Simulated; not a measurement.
**PbO: a two-dimensional strain map**

Method: DFT LDA, scalar-relativistic, plane waves, PAW.

## (1) Starting point

Symmetry: P4/nmm, No. 129, tetragonal system. Conventional cell: a = 3.974 Å, b = 3.974 Å, c = 5.022 Å, α = 90.00°, β = 90.00°, γ = 90.00°. Pb (site symmetry 4mm) has 4 O at 2.31 Å as nearest neighbours. Around O (site symmetry -4m2) lie 4 Pb at 2.31 Å.

Structure file:

```cif
data_structure
_symmetry_space_group_name_H-M 'P 1'
_symmetry_Int_Tables_number 1
_cell_length_a 3.9744
_cell_length_b 3.9744
_cell_length_c 5.0220
_cell_angle_alpha 90.000
_cell_angle_beta 90.000
_cell_angle_gamma 90.000
_cell_volume 79.33
loop_
_atom_site_label
_atom_site_type_symbol
_atom_site_fract_x
_atom_site_fract_y
_atom_site_fract_z
_atom_site_occupancy
Pb1 Pb 0.00000 0.50000 0.23510 1
Pb2 Pb 0.50000 0.00000 0.76490 1
O1 O 0.00000 0.00000 0.00000 1
O2 O 0.50000 0.50000 0.00000 1
```

No relaxation comes first: the listed cell is the starting point.

## (2) The reference cell

The reference gives a free energy of -24314.5604 eV, pressure -1.84 GPa, largest force 0.169 eV/Å and gap on the mesh 1.20 eV. It was computed beforehand with the settings of the runs below.

## (3) The scan: a two-dimensional strain map

The cell is strained by p along both x and y and by q along z, with fractional coordinates fixed.

## (4) p = -0.030, q = -0.030

input.yaml

```yaml
crystal:
  lattice:
    - [3.855168, 0.0, 0.0]
    - [0.0, 3.855168, 0.0]
    - [0.0, 0.0, 4.87134]
  atoms:
    - { symbol: Pb, position: [0.0, 0.5, 0.2351] }
    - { symbol: Pb, position: [0.5, 0.0, 0.7649] }
    - { symbol: O, position: [0.0, 0.0, 0.0] }
    - { symbol: O, position: [0.5, 0.5, 0.0] }
basis:
  ecutwfc: 420
kpoints:
  mp_grid: { grid: [8, 8, 6] }
hamiltonian:
  xc: lda
scf:
  occupations: { method: gaussian, width: 0.05 }
output:
  forces: true
  stress: true
  eigenvalues: true
```

Q: Estimate wall time and peak memory on 1 thread of an Arm CPU, shared host.

About 5.7 s, with a peak of 0.35 GiB.
